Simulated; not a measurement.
Task: a ladder of methods at one geometry of AlH6NSeSi, SMILES [SiH3][NH][AlH][SeH], with the program, Python API. Give the script and its output. Settings (for the species named): MP2, def2-SVP basis, multiplicity 1. The script varies method: mp2, ccsd, ccsd_t.

```xyz
10

Si    0.0596    1.7231    0.2610
N    -0.8437    0.1973    0.3934
Al    0.3353   -1.1573   -0.2094
Se   -0.1735   -2.5910   -2.0168
H    -0.8668    2.8363    0.7118
H     0.3534    2.0368   -1.1603
H     1.2627    1.7538    1.0685
H    -0.9698    0.0538    1.4052
H     1.7950   -1.3050    0.5523
H    -0.8691   -3.5990   -1.0027
```

`alh6nsesi.py`:
```python
"""One geometry of AlH6NSeSi, method by method."""

import logging
import sys

import dft as az

logging.basicConfig(stream=sys.stdout, format="%(levelname)s:%(name)s:%(message)s")
log = logging.getLogger("run")
log.setLevel(logging.INFO)

GEOMETRY = """
Si    0.05960    1.72310    0.26100
N    -0.84370    0.19730    0.39340
Al    0.33530   -1.15730   -0.20940
Se   -0.17350   -2.59100   -2.01680
H    -0.86680    2.83630    0.71180
H     0.35340    2.03680   -1.16030
H     1.26270    1.75380    1.06850
H    -0.96980    0.05380    1.40520
H     1.79500   -1.30500    0.55230
H    -0.86910   -3.59900   -1.00270
"""

system = az.Crystal.molecule()
for line in GEOMETRY.strip().splitlines():
    symbol, *xyz = line.split()
    system = system.atom(symbol, [float(v) for v in xyz])

calculation = system.calculation().basis(gaussian="def2-SVP")

methods = ["mp2", "ccsd", "ccsd_t"]
reports = [calculation.correlation(m).run(threads=1, pin="off").report for m in methods]
log.info(f"Hartree-Fock reference {reports[0]['reference_energy_ev'] / 27.211386246:.6f} Ha")
best = reports[-1]["free_energy_ev"] - reports[-1]["reference_energy_ev"]
for method, each in zip(methods, reports):
    gained = each["free_energy_ev"] - each["reference_energy_ev"]
    log.info(f"{method:8s} total {each['free_energy_ev'] / 27.211386246:.6f} Ha  correlation {gained:9.4f} eV  ({100 * gained / best:.1f} % of the last)")
```

Output of `python alh6nsesi.py`:
```text
INFO:run:Hartree-Fock reference -2988.183752 Ha
INFO:run:mp2      total -2988.758438 Ha  correlation  -15.6380 eV  (90.3 % of the last)
INFO:run:ccsd     total -2988.803274 Ha  correlation  -16.8580 eV  (97.3 % of the last)
INFO:run:ccsd_t   total -2988.820261 Ha  correlation  -17.3203 eV  (100.0 % of the last)
```

Reading the output:
- Total energies depend on the basis set; only differences at equal settings carry meaning.
- The geometry is a force-field or estimated start, not a minimum of this method, and the basis set is short of its limit. A lower total doesn't mark the better method: functionals have no common bound, and MP2 and coupled cluster aren't variational.
- Inner cores stay frozen; a filled d shell under the valence of the heavier atoms is correlated with it.
- Hardware and time: 32 s on 1 thread of Arm Neoverse V2 (shared host), peak memory 0.54 GiB.
